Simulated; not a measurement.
# Ge2Mo: what a guessed cell relaxes into, part 3 of 4

The task: take a trial cell of Ge2Mo to zero force and stress.

DFT PBE, scalar-relativistic, plane waves, PAW. Earlier steps stand in the parts before.

## Step 4: Spin check on a coarse mesh

Contents of input.yaml:

```yaml
crystal:
  lattice:
    - [4.4376924997, 0.0, 0.0]
    - [0.0, 4.4376924997, 0.0]
    - [0.0, 0.0, 5.4630057019]
  atoms:
    - { symbol: Ge, position: [0.5, 0.5, 0.7291543452] }
    - { symbol: Ge, position: [0.0, 0.0, 0.7291543452] }
    - { symbol: Ge, position: [0.0, 0.0, 0.2708456548] }
    - { symbol: Ge, position: [0.5, 0.5, 0.2708456548] }
    - { symbol: Mo, position: [0.5, 0.0, 0.9696694275], spin: 1.0 }
    - { symbol: Mo, position: [0.0, 0.5, 0.0303305725], spin: 1.0 }
basis:
  ecutwfc: 420
kpoints:
  mp_grid: { grid: [4, 4, 4] }
hamiltonian:
  xc: pbe
scf:
  occupations: { method: gaussian, width: 0.1 }
  lower_state_search: "off"
output:
  forces: true
  stress: true
  eigenvalues: true
  populations: true
magnetization:
  spin_polarized: true
```

Command:

```console
$ dft run input.yaml --threads 1 --pin off --max-ram 2560MiB --backend cpu --events-out ev --progress --plain --runs-dir out
```

What it wrote, shortened:

```text
[...]
SCF converged after 18 iterations
Magnetization: 0.0000 μB (42.0000 up, 42.0000 down)
Absolute magnetization: 0.0000 μB (∫|ρ↑−ρ↓|, with the PAW one-centre terms)
Spin contamination: 0.0000 ħ² per cell (⟨S²⟩ above its minimum at these occupations)
[...]
        0.000000       0.027436       0.000000
        0.000000       0.000000       0.167222
  P = ⅓ Tr σ = 0.0740 GPa (0.740 kbar)
--- Band table (eV; the first three rows and the last of 36) ---
[...]
--- Löwdin populations: 6 sites ---
  site symbol       q [e]    m [muB]
     0     Ge     13.9693    -0.0000
     1     Ge     13.9693    -0.0000
     2     Ge     13.9693    -0.0000
     3     Ge     13.9693    -0.0000
     4     Mo     13.9571     0.0000
     5     Mo     13.9571     0.0000
  spilling = 0.002482 (of n_electrons = 84.000000)
```

Wall time 21 s (1 thread of AMD EPYC 7R43 (Zen 3), shared host); peak memory 0.51 GiB.

Per atom:

```
atom  Löwdin electrons
 Ge1             13.97
 Ge2             13.97
 Ge3             13.97
 Ge4             13.97
 Mo5             13.96
 Mo6             13.96
```

The Löwdin counts miss 0.21 of the 84 electrons, which the atomic orbitals do not span, so they are no charges.

The same cell is solved with trial moments on Mo. The largest site moment that stays is 0.00 μB and the cell's total 0.00 μB. The workflow keeps spin only above 0.25 μB on a site, so the next run goes without spin.

## Step 5: Relaxation on the finer mesh

The end of the coarse run is made exact in the group found at a tolerance of 0.06 Å and reduced to its primitive cell.

Contents of input.yaml:

```yaml
crystal:
  lattice:
    - [4.4376924997, 0.0, 0.0]
    - [0.0, 4.4376924997, 0.0]
    - [0.0, 0.0, 5.4630057019]
  atoms:
    - { symbol: Ge, position: [0.5, 0.5, 0.7291543452] }
    - { symbol: Ge, position: [0.0, 0.0, 0.7291543452] }
    - { symbol: Ge, position: [0.0, 0.0, 0.2708456548] }
    - { symbol: Ge, position: [0.5, 0.5, 0.2708456548] }
    - { symbol: Mo, position: [0.5, 0.0, 0.9696694275] }
    - { symbol: Mo, position: [0.0, 0.5, 0.0303305725] }
basis:
  ecutwfc: 420
kpoints:
  mp_grid: { grid: [8, 8, 8] }
hamiltonian:
  xc: pbe
scf:
  occupations: { method: gaussian, width: 0.1 }
output:
  forces: true
  stress: true
  eigenvalues: true
  write_density: true
  write_potential: true
  elf: true
  volumetric_format: npy
relax:
  adjacent_minimum: "off"
  f_tol: 0.01
  max_steps: 80
  cell: { stress_tol: 0.05 }
```

Command:

```console
$ dft run input.yaml --threads 1 --pin off --max-ram 2560MiB --backend cpu --events-out ev --progress --plain --runs-dir out
```

What it wrote:

```text
Warning: RAYON_NUM_THREADS=1 ignored (pool sized by the plan → 1); use --threads N
[... 9 set-up lines as earlier in the session ...]
Crystal: 6 atoms, lattice volume = 107.584 Å³
Basis set: ecut = 420 eV, 2099 PW (Γ), exchange–correlation on 60×60×80 points (8 copies of the dense FFT grid, shifted against one another)
Bands: 51, of which v1, the nominal top of the filled ones, is band 42 counted from 1 (41 counted from 0)
[... 1 set-up line as earlier in the session ...]
Space group: P4/nmm (ITA 129), of the structure as read, at distance tolerance 4.8e-5 Å
k-points: 75 of 512
[... 8 set-up lines as earlier in the session ...]
SCF iter   1: F=—  HF=-27091.588288 eV  |F-HF|=—  |Δ(HF+E_count)|=         —  Δρ=6.45e-3  dr2=1.15e-1  ethr=1.77e-3  ⟨swp⟩=6.0  Hψ=12916  notcnv=0  defer=2
preconditioner: auto → LDOS  [metal: Δε(μ)=0.006 eV  Ē_g=18.796 eV  σ=0.100 eV  W_gap=0.03  n_scr=28 (ndim 8)  ℏωp=29.5 eV  f_vac=0.015  D(μ)=3.07/eV (n_scr^D=18)  β→1.0]
SCF iter   2: F=—  HF=-27091.591417 eV  |F-HF|=—  |Δ(HF+E_count)|=   3.13e-3  Δρ=5.82e-3  dr2=1.18e-1  ethr=1.36e-4  ⟨swp⟩=2.1  Hψ=7838  notcnv=0  defer=179
SCF iter   3: F=—  HF=-27091.570318 eV  |F-HF|=—  |Δ(HF+E_count)|=   2.11e-2  Δρ=5.98e-4  dr2=1.05e-3  ethr=1.36e-4  ⟨swp⟩=2.0  Hψ=5044  notcnv=0  defer=179
SCF iter   4: F=—  HF=-27091.570173 eV  |F-HF|=—  |Δ(HF+E_count)|=   1.46e-4  Δρ=2.41e-4  dr2=6.37e-5  ethr=1.25e-6  ⟨swp⟩=2.0  Hψ=6279  notcnv=0  defer=179
SCF iter   5: F=—  HF=-27091.570310 eV  |F-HF|=—  |Δ(HF+E_count)|=   1.37e-4  Δρ=4.47e-5  dr2=1.77e-6  ethr=7.58e-8  ⟨swp⟩=2.0  Hψ=6772  notcnv=0  defer=171
SCF iter   6: F=—  HF=-27091.570311 eV  |F-HF|=—  |Δ(HF+E_count)|=   1.42e-6  Δρ=1.62e-5  dr2=2.64e-7  ethr=2.11e-9  ⟨swp⟩=2.0  Hψ=6214  notcnv=0  defer=171
SCF iter   7: F=-27091.570311 eV  HF=-27091.570311 eV  |F-HF|=2.51e-8  |Δ(HF+E_count)|=   1.14e-7  Δρ=5.72e-6  dr2=4.48e-8  ethr=1.19e-10  ⟨swp⟩=13.0  Hψ=26807  notcnv=0
SCF 1 converged in 7 iterations: F = -27091.570311 eV  dr2 = 4.48e-8
relax step   1: F+E_penalty+E_count = -27091.57031119 eV  Δ(F+E_penalty+E_count) = +0.000e0 eV  max|allowed force component| = 1.400e-1 eV/Å  Δτ_max = 0.0000 Å  P = -0.149 GPa  Ω = 107.584 Å³  (7 SCF iters, dr2 threshold 1.00e-7 eV, accepted)
Crystal: 6 atoms, lattice volume = 106.968 Å³
Basis set: ecut = 420 eV, 2075 PW (Γ), exchange–correlation on 60×60×80 points (8 copies of the dense FFT grid, shifted against one another)
[... 2 set-up lines as earlier in the session ...]
iter 1 solved again at ethr=4.60e-6 eV; its pass at ethr=3.10e-3 eV (dr2=3.86e-3 eV) is discarded
SCF iter   1: F=—  HF=-27091.575066 eV  |F-HF|=—  |Δ(HF+E_count)|=         —  Δρ=1.95e-3  dr2=4.11e-3  ethr=4.60e-6  ⟨swp⟩=2.0  Hψ=15960  notcnv=0
preconditioner: auto → LDOS  [metal: Δε(μ)=0.040 eV  Ē_g=18.841 eV  σ=0.100 eV  W_gap=0.22  n_scr=28 (ndim 8)  ℏωp=29.6 eV  f_vac=0.011  D(μ)=3.15/eV (n_scr^D=20)  β→1.0]
SCF iter   2: F=—  HF=-27091.574841 eV  |F-HF|=—  |Δ(HF+E_count)|=   2.26e-4  Δρ=7.98e-4  dr2=2.22e-3  ethr=4.60e-6  ⟨swp⟩=2.0  Hψ=6700  notcnv=0
SCF iter   3: F=—  HF=-27091.574450 eV  |F-HF|=—  |Δ(HF+E_count)|=   3.91e-4  Δρ=2.24e-4  dr2=1.71e-4  ethr=2.65e-6  ⟨swp⟩=2.0  Hψ=4723  notcnv=0
SCF iter   4: F=—  HF=-27091.574590 eV  |F-HF|=—  |Δ(HF+E_count)|=   1.40e-4  Δρ=4.83e-5  dr2=4.03e-6  ethr=2.04e-7  ⟨swp⟩=2.0  Hψ=4637  notcnv=0
SCF iter   5: F=-27091.574589 eV  HF=-27091.574589 eV  |F-HF|=3.51e-7  |Δ(HF+E_count)|=   5.54e-7  Δρ=1.52e-5  dr2=3.44e-7  ethr=7.14e-10  ⟨swp⟩=10.7  Hψ=31080  notcnv=0
SCF 2 converged in 5 iterations: F = -27091.574589 eV  dr2 = 3.44e-7
relax step   2: F+E_penalty+E_count = -27091.57458878 eV  Δ(F+E_penalty+E_count) = -4.278e-3 eV  max|allowed force component| = 7.303e-2 eV/Å  Δτ_max = 0.0204 Å  P = +0.477 GPa  Ω = 106.968 Å³  energy of the carried Pulay correction = +1.441e-4 eV  (5 SCF iters, dr2 threshold 6.00e-7 eV, accepted)
Crystal: 6 atoms, lattice volume = 107.282 Å³
Basis set: ecut = 420 eV, 2091 PW (Γ), exchange–correlation on 60×60×80 points (8 copies of the dense FFT grid, shifted against one another)
iter 1 solved again at ethr=1.12e-6 eV; its pass at ethr=3.10e-3 eV (dr2=9.42e-4 eV) is discarded
SCF iter   1: F=—  HF=-27091.575993 eV  |F-HF|=—  |Δ(HF+E_count)|=         —  Δρ=1.25e-3  dr2=9.48e-4  ethr=1.12e-6  ⟨swp⟩=2.0  Hψ=14828  notcnv=0
preconditioner: auto → LDOS  [metal: Δε(μ)=0.024 eV  Ē_g=18.831 eV  σ=0.100 eV  W_gap=0.13  n_scr=28 (ndim 8)  ℏωp=29.6 eV  f_vac=0.013  D(μ)=3.34/eV (n_scr^D=28)  β→1.0]
SCF iter   2: F=—  HF=-27091.575847 eV  |F-HF|=—  |Δ(HF+E_count)|=   1.46e-4  Δρ=2.33e-4  dr2=3.22e-5  ethr=1.12e-6  ⟨swp⟩=2.0  Hψ=6674  notcnv=0
SCF iter   3: F=—  HF=-27091.576011 eV  |F-HF|=—  |Δ(HF+E_count)|=   1.63e-4  Δρ=7.79e-5  dr2=5.19e-6  ethr=3.84e-8  ⟨swp⟩=2.0  Hψ=6988  notcnv=0
SCF iter   4: F=—  HF=-27091.576009 eV  |F-HF|=—  |Δ(HF+E_count)|=   2.11e-6  Δρ=2.04e-5  dr2=6.66e-7  ethr=6.18e-9  ⟨swp⟩=2.0  Hψ=6835  notcnv=0
SCF iter   5: F=-27091.576008 eV  HF=-27091.576008 eV  |F-HF|=1.30e-8  |Δ(HF+E_count)|=   1.71e-7  Δρ=7.76e-6  dr2=7.13e-8  ethr=7.14e-10  ⟨swp⟩=9.3  Hψ=25166  notcnv=0
SCF 3 converged in 5 iterations: F = -27091.576008 eV  dr2 = 7.13e-8
relax step   3: F+E_penalty+E_count = -27091.57600842 eV  Δ(F+E_penalty+E_count) = -1.420e-3 eV  max|allowed force component| = 9.246e-3 eV/Å  Δτ_max = 0.0132 Å  P = -0.024 GPa  Ω = 107.282 Å³  energy of the carried Pulay correction = +7.042e-5 eV  (5 SCF iters, dr2 threshold 6.00e-7 eV, accepted)
Crystal: 6 atoms, lattice volume = 107.254 Å³
iter 1 solved again at ethr=2.52e-8 eV; its pass at ethr=3.10e-3 eV (dr2=2.12e-5 eV) is discarded
SCF iter   1: F=—  HF=-27091.575883 eV  |F-HF|=—  |Δ(HF+E_count)|=         —  Δρ=1.90e-4  dr2=2.14e-5  ethr=2.52e-8  ⟨swp⟩=2.0  Hψ=13381  notcnv=0
preconditioner: auto → LDOS  [metal: Δε(μ)=0.025 eV  Ē_g=18.834 eV  σ=0.100 eV  W_gap=0.14  n_scr=28 (ndim 8)  ℏωp=29.6 eV  f_vac=0.013  D(μ)=3.37/eV (n_scr^D=28)  β→1.0]
SCF iter   2: F=—  HF=-27091.576050 eV  |F-HF|=—  |Δ(HF+E_count)|=   1.67e-4  Δρ=3.46e-5  dr2=8.72e-7  ethr=2.52e-8  ⟨swp⟩=2.0  Hψ=6660  notcnv=0
SCF iter   3: F=—  HF=-27091.576049 eV  |F-HF|=—  |Δ(HF+E_count)|=   5.97e-7  Δρ=1.17e-5  dr2=1.92e-7  ethr=1.04e-9  ⟨swp⟩=2.0  Hψ=6988  notcnv=0
SCF iter   4: F=—  HF=-27091.576049 eV  |F-HF|=—  |Δ(HF+E_count)|=   4.77e-8  Δρ=3.09e-6  dr2=2.42e-8  ethr=2.28e-10  ⟨swp⟩=2.0  Hψ=6832  notcnv=0
SCF iter   5: F=-27091.576049 eV  HF=-27091.576049 eV  |F-HF|=4.66e-10  |Δ(HF+E_count)|=   2.84e-9  Δρ=1.24e-6  dr2=1.77e-9  ethr=1.48e-11  ⟨swp⟩=7.2  Hψ=19430  notcnv=0
SCF 4 converged in 5 iterations: F = -27091.576049 eV  dr2 = 1.77e-9
relax step   4: F+E_penalty+E_count = -27091.57604908 eV  Δ(F+E_penalty+E_count) = -4.066e-5 eV  max|allowed force component| = 5.144e-3 eV/Å  Δτ_max = 0.0020 Å  P = -0.014 GPa  Ω = 107.254 Å³  energy of the carried Pulay correction = +7.699e-5 eV  (5 SCF iters, dr2 threshold 1.25e-8 eV, accepted)
Initial wavefunctions: pseudopotential atomic-orbital guess (no wavefunctions were taken with the density)
iter 1 solved again at ethr=6.36e-8 eV; its pass at ethr=3.10e-3 eV (dr2=5.34e-5 eV) is discarded
SCF iter   1: F=—  HF=-27091.575803 eV  |F-HF|=—  |Δ(HF+E_count)|=         —  Δρ=7.05e-6  dr2=1.05e-8  ethr=6.36e-8  ⟨swp⟩=4.3  Hψ=23730  notcnv=0
eigensolver tolerance schedule: the retry pair's looser diagonalisation over-reported the residual by 5099.19 of it (diagonalisation noise at 0.12 of the residual, at the tolerance the schedule requests for it); recorded, not acted on — ethr = c·dr2/N_el stays at c = 1.0e-1
preconditioner: auto → LDOS  [metal: Δε(μ)=0.025 eV  Ē_g=18.834 eV  σ=0.100 eV  W_gap=0.14  n_scr=28 (ndim 8)  ℏωp=29.6 eV  f_vac=0.013  D(μ)=3.38/eV (n_scr^D=28)  β→1.0]
SCF iter   2: F=—  HF=-27091.575972 eV  |F-HF|=—  |Δ(HF+E_count)|=   1.69e-4  Δρ=2.17e-6  dr2=7.61e-9  ethr=1.25e-11  ⟨swp⟩=3.0  Hψ=7610  notcnv=0
SCF iter   3: F=—  HF=-27091.575972 eV  |F-HF|=—  |Δ(HF+E_count)|=   1.69e-9  Δρ=7.55e-7  dr2=1.20e-9  ethr=9.06e-12  ⟨swp⟩=2.0  Hψ=6396  notcnv=0
SCF iter   4: F=—  HF=-27091.575972 eV  |F-HF|=—  |Δ(HF+E_count)|=  2.66e-10  Δρ=2.00e-7  dr2=6.88e-11  ethr=1.43e-12  ⟨swp⟩=2.0  Hψ=6260  notcnv=0
SCF iter   5: F=-27091.575972 eV  HF=-27091.575972 eV  |F-HF|=0.00e0  |Δ(HF+E_count)|=  1.46e-11  Δρ=6.94e-8  dr2=4.71e-12  ethr=1.00e-12  ⟨swp⟩=6.8  Hψ=16121  notcnv=0
SCF 5 converged in 5 iterations: F = -27091.575972 eV  dr2 = 4.71e-12
relax step   5: F+E_penalty+E_count = -27091.57597153 eV  Δ(F+E_penalty+E_count) = +7.756e-5 eV  max|allowed force component| = 5.152e-3 eV/Å  Δτ_max = 0.0000 Å  P = -0.014 GPa  Ω = 107.254 Å³  stress off target by 3.80e-2 GPa  SCF on the basis re-selected at this cell (its energy is not comparable with the rows above)  (5 SCF iters)
basis re-selected at this cell: Δ(F+E_penalty+E_count) = +7.756e-5 eV, ΔP = +0.000 GPa vs the last step (what re-selecting the basis moved, of the pressure what is left beyond the Pulay correction that the steps carried, after the strain that the cell walked since its last selection, with what the two solves' SCF thresholds leave and, on support functions, any second-order correction that the steps lacked; it is no measure of the basis error at this ecutwfc). This SCF's stress stands 3.80e-2 GPa from its target on what of the cell is left free (relax.cell.stress_tol is 5.00e-2 GPa) and its largest allowed force component is 5.15e-3 eV/Å (relax.f_tol is 1.00e-2 eV/Å): within both
SCF converged after 5 iterations
Free energy (F): -27091.575972 eV
Harris-Foulkes:  -27091.575972 eV  (|F-HF|=0.00e0)
Internal energy: -27091.559096 eV  (E = F + TS)
E sigma→0 (E₀):  -27091.567534 eV
Entropy (-TS):   -0.016875 eV (-2.813 meV/atom)
Fermi energy:    13.431060 eV
--- Per-component energies (eV) ---
  E_band       = -613.721679
  E_kinetic    = 1331.098859
  E_local      = -10919.586448  (includes V_loc(G=0)·N_el)
  E_nonlocal   = 1960.450681
  E_hartree    = 4634.985632
  E_xc         = -670.355570
  E_vxc        = -718.078957  (∫ρ·V_xc dr)
  E_paw        = -14481.445825  (= ΣΔE_a)
  E_vpaw       = -1537.578218  (= ΣTr[D̂ρ^β])
  E_aug_tail   = 0.001211  (compensation charges beyond the density's cutoff)
  E_ewald      = -8946.707636
  E_smearing   = -0.016875  (= −TS)
  E_closure    = 0.000000  (closes the sum)
  Σ components = -27091.575972   (vs F -27091.575972, Δ=0.00e0)
--- Forces (eV/Å), atoms counted from 1 ---
  atom   1  Ge     0.00000000     0.00000000    -0.00515193
  atom   2  Ge     0.00000000     0.00000000    -0.00515193
  atom   3  Ge     0.00000000     0.00000000     0.00515193
  atom   4  Ge     0.00000000     0.00000000     0.00515193
  atom   5  Mo     0.00000000     0.00000000     0.00213335
  atom   6  Mo     0.00000000     0.00000000    -0.00213335
  max |Σ_I F_I| component: 8.67e-19 eV/Å
--- Stress (GPa, compression-positive) ---
       -0.001993       0.000000       0.000000
        0.000000      -0.001993       0.000000
        0.000000       0.000000      -0.037989
  P = ⅓ Tr σ = -0.0140 GPa (-0.140 kbar)
--- Band table (eV; the first three rows and the last of 75) ---
  k-point 0: bands = ["-47.0446", "-47.0005", "-21.2950", "-21.2950", "-21.2098", "-21.1481", "-21.0471", "-21.0471", "-10.9753", "-10.9462", "-10.8850", "-10.8809", "-10.8809", "-10.8755", "-10.8689", "-10.8657", "-10.8657", "-10.8420", "-10.8345", "-10.8166", "-10.7908", "-10.7908", "-10.7838", "-10.7765", "-10.7765", "-10.7760", "-10.7254", "-10.6878", "1.5369", "4.7804", "5.7251", "7.5350", "9.7908", "9.7908", "9.7910", "9.8396", "10.5040", "10.5040", "10.9465", "12.9869", "13.0123", "13.0123", "13.8353", "14.9240", "16.2172", "16.2943", "16.2943", "18.4898", "18.8935", "18.8935", "19.4076"]
  k-point 1: bands = ["-47.0446", "-47.0005", "-21.2950", "-21.2950", "-21.2099", "-21.1481", "-21.0471", "-21.0471", "-10.9691", "-10.9399", "-10.8845", "-10.8803", "-10.8803", "-10.8746", "-10.8694", "-10.8646", "-10.8646", "-10.8429", "-10.8343", "-10.8168", "-10.7913", "-10.7913", "-10.7837", "-10.7777", "-10.7777", "-10.7762", "-10.7316", "-10.6941", "1.6185", "4.8445", "5.2027", "8.1419", "8.7060", "9.6018", "9.6018", "10.7679", "10.7679", "10.9485", "11.0711", "12.9772", "12.9772", "13.0125", "13.8337", "14.9271", "16.2156", "16.4341", "16.4341", "18.0918", "18.0918", "18.2382", "19.4157"]
  k-point 2: bands = ["-47.0446", "-47.0005", "-21.2950", "-21.2950", "-21.2100", "-21.1482", "-21.0471", "-21.0471", "-10.9527", "-10.9232", "-10.8831", "-10.8790", "-10.8790", "-10.8720", "-10.8708", "-10.8618", "-10.8618", "-10.8455", "-10.8339", "-10.8171", "-10.7924", "-10.7924", "-10.7832", "-10.7808", "-10.7808", "-10.7766", "-10.7481", "-10.7109", "1.8623", "4.3402", "5.0295", "7.7671", "9.2320", "9.3351", "9.3351", "10.9531", "11.2335", "11.2335", "12.4411", "12.8982", "12.8982", "13.0065", "13.8562", "14.9422", "16.2117", "16.8080", "16.8080", "17.2052", "17.2052", "17.6732", "18.6453"]
  k-point 74: bands = ["-47.0222", "-47.0222", "-21.3361", "-21.3361", "-21.1757", "-21.1757", "-21.0203", "-21.0203", "-10.9153", "-10.9153", "-10.8738", "-10.8738", "-10.8556", "-10.8556", "-10.8531", "-10.8531", "-10.8325", "-10.8325", "-10.8325", "-10.8325", "-10.8195", "-10.8195", "-10.8124", "-10.8124", "-10.7948", "-10.7948", "-10.7491", "-10.7491", "4.2541", "4.2541", "5.5730", "5.5730", "8.4982", "8.4982", "9.5792", "9.5792", "11.5663", "11.5663", "12.2967", "12.2967", "12.4206", "12.4206", "13.8028", "13.8028", "16.3830", "16.3830", "16.4379", "16.4379", "18.5204", "18.5204", "19.3917"]
--- Relaxed structure (4 steps of the walk, 4 accepted, 1 SCFs on fresh bases) ---
  F+E_penalty+E_count = -27091.57597153 eV   max|allowed force component| = 5.152e-3 eV/Å   (the final SCF, on the basis selected at the relaxed cell)
  cell:  # Å, volume = 107.2544 Å³
    - [4.425969096590474, 2.8078184851188267e-36, 0.0]
    - [2.8078184851188267e-36, 4.425969096590474, 0.0]
    - [0.0, 0.0, 5.475179151806439]
  atoms:
    - { symbol: Ge, position: [0.5, 0.5, 0.7293603081594654] }
    - { symbol: Ge, position: [3.814396480374712e-36, -1.4127394371758194e-38, 0.7293603081594654] }
    - { symbol: Ge, position: [-3.13628155053032e-36, -2.6842049306340574e-37, 0.27063969184053466] }
    - { symbol: Ge, position: [0.5, 0.5, 0.27063969184053466] }
    - { symbol: Mo, position: [0.5, 3.249300705504385e-37, 0.9762013642607096] }
    - { symbol: Mo, position: [-8.476436623054943e-38, 0.5, 0.023798635739290353] }
```

It took 1.8 min on 1 thread of AMD EPYC 7R43 (Zen 3), shared host; peak memory 0.64 GiB.

Relaxation path:

| step | energy from step 1 (eV/cell) | largest force component (eV/Å) | pressure (GPa) | volume (Å³) |
| --- | --- | --- | --- | --- |
| 1 | 0.0000 | 0.1400 | -0.15 | 107.58 |
| 2 | -0.0043 | 0.0730 | 0.48 | 106.97 |
| 3 | -0.0057 | 0.0092 | -0.02 | 107.28 |
| 4 | -0.0057 | 0.0051 | -0.01 | 107.25 |
| 5 | -0.0057 | 0.0052 | -0.01 | 107.25 |

Step 1 is the start. Step 5 repeats the geometry before it on a plane-wave basis chosen anew for that cell, so its energy need not be comparable with the rows above.

|  | before | after | change |
| --- | --- | --- | --- |
| a (Å) | 4.438 | 4.426 | -0.3 % |
| b (Å) | 4.438 | 4.426 | -0.3 % |
| c (Å) | 5.463 | 5.475 | +0.2 % |
| volume (Å³/atom) | 17.93 | 17.88 | -0.3 % |
| shortest distance (Å) | 2.504 | 2.512 | +0.3 % |
| space group (0.01 Å) | P4/nmm | P4/nmm | same |

The run keeps the 16 symmetry operations of the start, so it could not have lowered the symmetry.

Density in a lattice plane of the grid's cell (edges 4.43 and 5.48 Å, at 0.000 of the third edge), which holds Ge and Mo.

Values in e/Å³, 12 rows by 10 columns:
```
 0.36  0.35  0.36  0.92  4.34  6.19  4.34  0.92  0.36  0.35
 3.33  1.22  0.48  0.44  1.12  2.01  1.12  0.44  0.48  1.22
48.78  7.59  0.63  0.28  0.24  0.25  0.24  0.28  0.63  7.59
17.40  3.46  0.46  0.18  0.11  0.09  0.11  0.18  0.46  3.46
 0.94  0.57  0.24  0.10  0.06  0.05  0.06  0.10  0.24  0.57
 0.51  0.35  0.17  0.07  0.04  0.03  0.04  0.07  0.17  0.35
 0.94  0.56  0.22  0.08  0.04  0.04  0.04  0.08  0.22  0.56
17.40  3.45  0.42  0.14  0.08  0.06  0.08  0.14  0.42  3.45
48.78  7.58  0.57  0.22  0.16  0.12  0.16  0.22  0.57  7.58
 3.33  1.20  0.41  0.29  0.42  0.61  0.42  0.29  0.41  1.20
 0.36  0.33  0.30  0.52  2.33  4.04  2.33  0.52  0.30  0.33
 0.16  0.22  0.29  1.15  5.41  6.49  5.41  1.15  0.29  0.22
```
Columns run along the first of these edges and rows up along the second, over one cell in 10 and 12 even steps from the bottom left corner. Atoms in the plane (fractional): Ge at (0.00, 0.73), Ge at (1.00, 0.27), Mo at (0.50, 0.98).

ELF in the same plane.

Values, 12 rows by 10 columns:
```
0.31 0.38 0.37 0.39 0.72 0.62 0.72 0.39 0.37 0.38
0.18 0.32 0.49 0.28 0.42 0.64 0.42 0.28 0.49 0.32
0.09 0.10 0.44 0.45 0.23 0.24 0.23 0.45 0.44 0.10
0.04 0.19 0.42 0.44 0.25 0.22 0.25 0.44 0.42 0.19
0.43 0.46 0.46 0.26 0.12 0.10 0.12 0.26 0.46 0.46
0.78 0.72 0.46 0.13 0.04 0.03 0.04 0.13 0.46 0.72
0.43 0.45 0.42 0.19 0.07 0.06 0.07 0.19 0.42 0.45
0.04 0.18 0.36 0.34 0.20 0.18 0.20 0.34 0.36 0.18
0.09 0.09 0.38 0.43 0.28 0.26 0.28 0.43 0.38 0.09
0.18 0.30 0.43 0.30 0.25 0.37 0.25 0.30 0.43 0.30
0.31 0.35 0.32 0.23 0.61 0.74 0.61 0.23 0.32 0.35
0.22 0.27 0.24 0.47 0.72 0.37 0.72 0.47 0.24 0.27
```
Columns run along the first of these edges and rows up along the second, over one cell in 10 and 12 even steps from the bottom left corner. Atoms in the plane (fractional): Ge at (0.00, 0.73), Ge at (1.00, 0.27), Mo at (0.50, 0.98).

Both are smooth fields of the valence electrons: close to the nuclei they are not physical.

The highest ELF values outside the cores: 0.78 on the Ge–Ge line, 1.3 Å from Ge; 0.53 beside Ge, off the lines to its neighbours, 1.2 Å from Ge; 0.52 on the Ge–Mo line, 1.1 Å from Ge.

[end of part 3 of 4]
